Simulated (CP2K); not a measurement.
# YHClOF (SMILES [OH][Y]([F])[Cl]): a chain of runs, part 2 of 2

CP2K 2026.2. Earlier steps stand in the parts before.

## Step 3: The harmonic vibrations at GFN2-xTB (run 2)

Contents of cp2k_ase.py:

```python
import numpy as np
from ase import Atoms
from ase.calculators.cp2k import CP2K
from ase.vibrations import Vibrations
from ase.thermochemistry import IdealGasThermo

atoms = Atoms(['O', 'Y', 'F', 'Cl', 'H'],
              positions=[(10.439424, 11.422364, 9.438477),
                         (9.709271, 9.683895, 9.866677),
                         (11.359970, 8.739729, 9.492222),
                         (8.580655, 9.084166, 7.902843),
                         (11.375548, 11.529651, 9.677540)])
atoms.set_cell([18.8, 18.8, 18.0])
atoms.center()
inp = """
&FORCE_EVAL
  METHOD QUICKSTEP
  &DFT
    &QS
      METHOD XTB
      EPS_DEFAULT 1.0E-10
      &XTB
        GFN_TYPE TBLITE
        &TBLITE
          METHOD GFN2
        &END TBLITE
        CHECK_ATOMIC_CHARGES F
      &END XTB
    &END QS
    &POISSON
      PERIODIC NONE
      POISSON_SOLVER ANALYTIC
    &END POISSON
    &SCF
      SCF_GUESS ATOMIC
      EPS_SCF 1.0E-08
      MAX_SCF 150
      ADDED_MOS 4
      &DIAGONALIZATION
        ALGORITHM STANDARD
      &END DIAGONALIZATION
      &MIXING
        METHOD DIRECT_P_MIXING
        ALPHA 0.4
      &END MIXING
      &SMEAR ON
        METHOD FERMI_DIRAC
        ELECTRONIC_TEMPERATURE [K] 300
      &END SMEAR
    &END SCF
    &PRINT
      &MOMENTS
        PERIODIC F
        REFERENCE COM
        MAX_MOMENT 1
      &END MOMENTS
      &MULLIKEN OFF
      &END MULLIKEN
      &HIRSHFELD OFF
      &END HIRSHFELD
    &END PRINT
  &END DFT
  &SUBSYS
  &END SUBSYS
&END FORCE_EVAL
"""
cp2k = CP2K(command="cp2k.psmp -s", label="run", inp=inp, basis_set=None, basis_set_file=None, potential_file=None, pseudo_potential=None, xc=None, cutoff=None, max_scf=None, charge=None, uks=False,
            force_eval_method=None, print_level="LOW", poisson_solver=None, stress_tensor=False)
atoms.calc = cp2k
energy = atoms.get_potential_energy()
print(f"energy {energy:.6f} eV")
vib = Vibrations(atoms, delta=0.02)
vib.run()
vib.summary()
modes = vib.get_energies()[-9:]
thermo = IdealGasThermo(vib_energies=modes, potentialenergy=energy, atoms=atoms, geometry="nonlinear", symmetrynumber=1, spin=0, ignore_imag_modes=True)
thermo.get_gibbs_energy(temperature=298.15, pressure=101325.0)
```

The run is started by

```sh
$ OMP_NUM_THREADS=1 python cp2k_ase.py
```

Standard output:

```text
energy -413.749796 eV
---------------------
  #    meV     cm^-1
---------------------
  0    0.5i      4.2i
  1    0.3i      2.3i
  2    0.0i      0.1i
  3    0.0i      0.0i
  4    0.0       0.1
  5    0.2       1.7
  6   11.2      90.6
  7   15.1     121.6
  8   16.6     133.9
  9   32.4     261.4
 10   34.4     277.4
 11   40.7     328.3
 12   45.2     364.6
 13   79.3     639.6
 14  429.1    3460.9
---------------------
Zero-point energy: 0.352 eV
Enthalpy components at T = 298.15 K:
===============================
Enthalpy components at T = 298.15 K:
===============================
E_pot               -413.750 eV
E_ZPE                  0.352 eV
Cv_trans (0->T)        0.039 eV
Cv_rot (0->T)          0.039 eV
Cv_vib (0->T)          0.106 eV
-------------------------------
U                   -413.214 eV
===============================
(C_v -> C_p)           0.026 eV
-------------------------------
H                   -413.189 eV
===============================

Entropy components at T = 298.15 K and P = 101325.0 Pa:
=================================================
{"":15s}{"S":13s}     {"T*S:13s}
S_trans (1 bar)    0.0017845 eV/K        0.532 eV
S_rot              0.0011743 eV/K        0.350 eV
S_elec             0.0000000 eV/K        0.000 eV
S_vib              0.0006751 eV/K        0.201 eV
S (1 bar -> P)    -0.0000011 eV/K       -0.000 eV
-------------------------------------------------
S                  0.0036328 eV/K        1.083 eV
=================================================

Free energy components at T = 298.15 K and P = 101325.0 Pa:
=======================
    H       -413.189 eV
 -T*S         -1.083 eV
-----------------------
    G       -414.272 eV
=======================
```

run.out (excerpt; [...] marks lines left out):

```text
CP2K| version string:                                       CP2K version 2026.2
[...]
 GLOBAL| Method name                                                        CP2K
[...]
 GLOBAL| Run type                                                   ENERGY_FORCE
[...]
 *** WARNING in qs_kind_types.F:2330 :: Information provided in the input ***
 *** file regarding BASIS for KIND <O> will be ignored!                   ***
 *** WARNING in qs_kind_types.F:2330 :: Information provided in the input ***
 *** file regarding BASIS for KIND <Y> will be ignored!                   ***
 *** WARNING in qs_kind_types.F:2330 :: Information provided in the input ***
 *** file regarding BASIS for KIND <F> will be ignored!                   ***
 *** WARNING in qs_kind_types.F:2330 :: Information provided in the input ***
 *** file regarding BASIS for KIND <Cl> will be ignored!                  ***
 *** WARNING in qs_kind_types.F:2330 :: Information provided in the input ***
 *** file regarding BASIS for KIND <H> will be ignored!                   ***
[...]
                             - Atoms:                                          5
[...]
                             - Spherical basis functions:                     27
[...]
 Number of electrons:                                                         24
[...]
  *** SCF run converged in    36 steps ***
[...]
 ENERGY| Total FORCE_EVAL ( QS ) energy [hartree]            -15.205025905343076
[...]
  *** SCF run converged in    16 steps ***
[...]
  Fermi energy:                                                -0.42110227231622
[...]
 TB_DIPOLE| Moment [Debye]         -1.24840813       0.72176559       2.08690016
 TB_DIPOLE| Derivative [a.u.]       0.00000000       0.00000000       0.00000000
 ENERGY| Total FORCE_EVAL ( QS ) energy [hartree]            -15.204999254069143
[...]
```

It took 2 s on 1 thread of Arm Neoverse V2, shared host.

## Step 4: Results

What follows sums up all 2 parts.

| quantity | value |
| --- | --- |
| run 1, GFN2-xTB: total energy at the end | -15.20503 Eh |
| run 1, GFN2-xTB: dipole moment (from atomic charges alone) | 2.57 D |
| run 2, GFN2-xTB: total energy | -15.20502 Eh |
| run 2, GFN2-xTB: lowest harmonic wavenumber | 91 cm⁻¹ |
| run 2, GFN2-xTB: highest harmonic wavenumber | 3461 cm⁻¹ |
| run 2, GFN2-xTB: zero-point energy | 34.0 kJ/mol |
| run 2, GFN2-xTB: ideal-gas entropy at 298.15 K (symmetry number 1 as used) | 83.8 cal/(mol K) |

**Reading.** The dipole (run 1, GFN2-xTB) comes from point charges on the atoms alone, without atomic dipoles, so it is partial. The optimisation (run 1, GFN2-xTB) took 43 steps and changed the energy by -0.701 eV. All 9 modes (run 2, GFN2-xTB) are real, so the shape is a minimum at this level.
